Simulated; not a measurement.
# CH4BFSTe, SMILES CSB(F)[TeH]: energies of removing a hydrogen

Run with an electronic-structure code, Python API.

Script `bde.py`:
```python
import logging
import sys

import dft as az

logging.basicConfig(stream=sys.stdout, format='%(levelname)s:%(name)s:%(message)s')
logger = logging.getLogger('run')
logger.setLevel(logging.INFO)


def single_point(molecule, charge=0, unpaired=0):
    calc = molecule.calculation().basis(gaussian='def2-TZVP').functional('r2SCAN')
    if charge:
        calc = calc.charge(charge)
    if unpaired:
        calc = calc.spin('collinear', total=unpaired)
    return calc.run().report['free_energy_ev']

def without(molecule, index):
    rest = az.Crystal.molecule()
    for i, site in enumerate(molecule.cartesian_sites):
        if i != index:
            rest = rest.atom(site.symbol, site.position_ang)
    return rest


def main() -> None:
    geometry_ang = [
        ('C', (-0.4853, -1.378, 0.0475)),
        ('S', (1.2401, -0.9803, 0.1952)),
        ('B', (1.0475, 0.8068, -0.4118)),
        ('F', (1.2666, 1.1218, -1.8085)),
        ('Te', (0.6793, 2.4144, 1.0387)),
        ('H', (-0.7192, -2.3687, 0.3353)),
        ('H', (-1.0946, -0.6619, 0.7031)),
        ('H', (-0.8209, -1.1841, -1.0243)),
        ('H', (-1.025, 2.1836, 0.9078)),
    ]
    mol = az.Crystal.molecule()
    for symbol, xyz in geometry_ang:
        mol = mol.atom(symbol, xyz)

    whole = single_point(mol, 0)
    hydrogen = single_point(az.Crystal.molecule().atom('H', (0, 0, 0)), 0, 1)
    logger.info(f'E(molecule) = {whole:.5f} eV, E(H) = {hydrogen:.5f} eV')
    for index in [7, 8]:
        radical = single_point(without(mol, index), 0, 1)
        logger.info(f'H{index}: homolysis {96.485332 * (radical + hydrogen - whole):.1f} kJ/mol')


if __name__ == '__main__':
    main()
```

```console
$ python bde.py
INFO:run:E(molecule) = -22627.34267 eV, E(H) = -13.60370 eV
INFO:run:H7: homolysis 419.7 kJ/mol
INFO:run:H8: homolysis 229.2 kJ/mol
```

Total energies depend on the basis set; only differences at equal settings carry meaning. The geometry is a force-field or estimated start, not a minimum of this method, and the basis set is short of its limit. All parts are taken at fixed geometry, without zero-point energy. def2 sets replace the cores of elements past krypton by effective core potentials. The spin-orbit lowering of heavy atoms is left out. Wall time of the script: 85 s on 1 thread of Arm Neoverse V2, with other jobs on the host, peak memory 0.44 GiB.
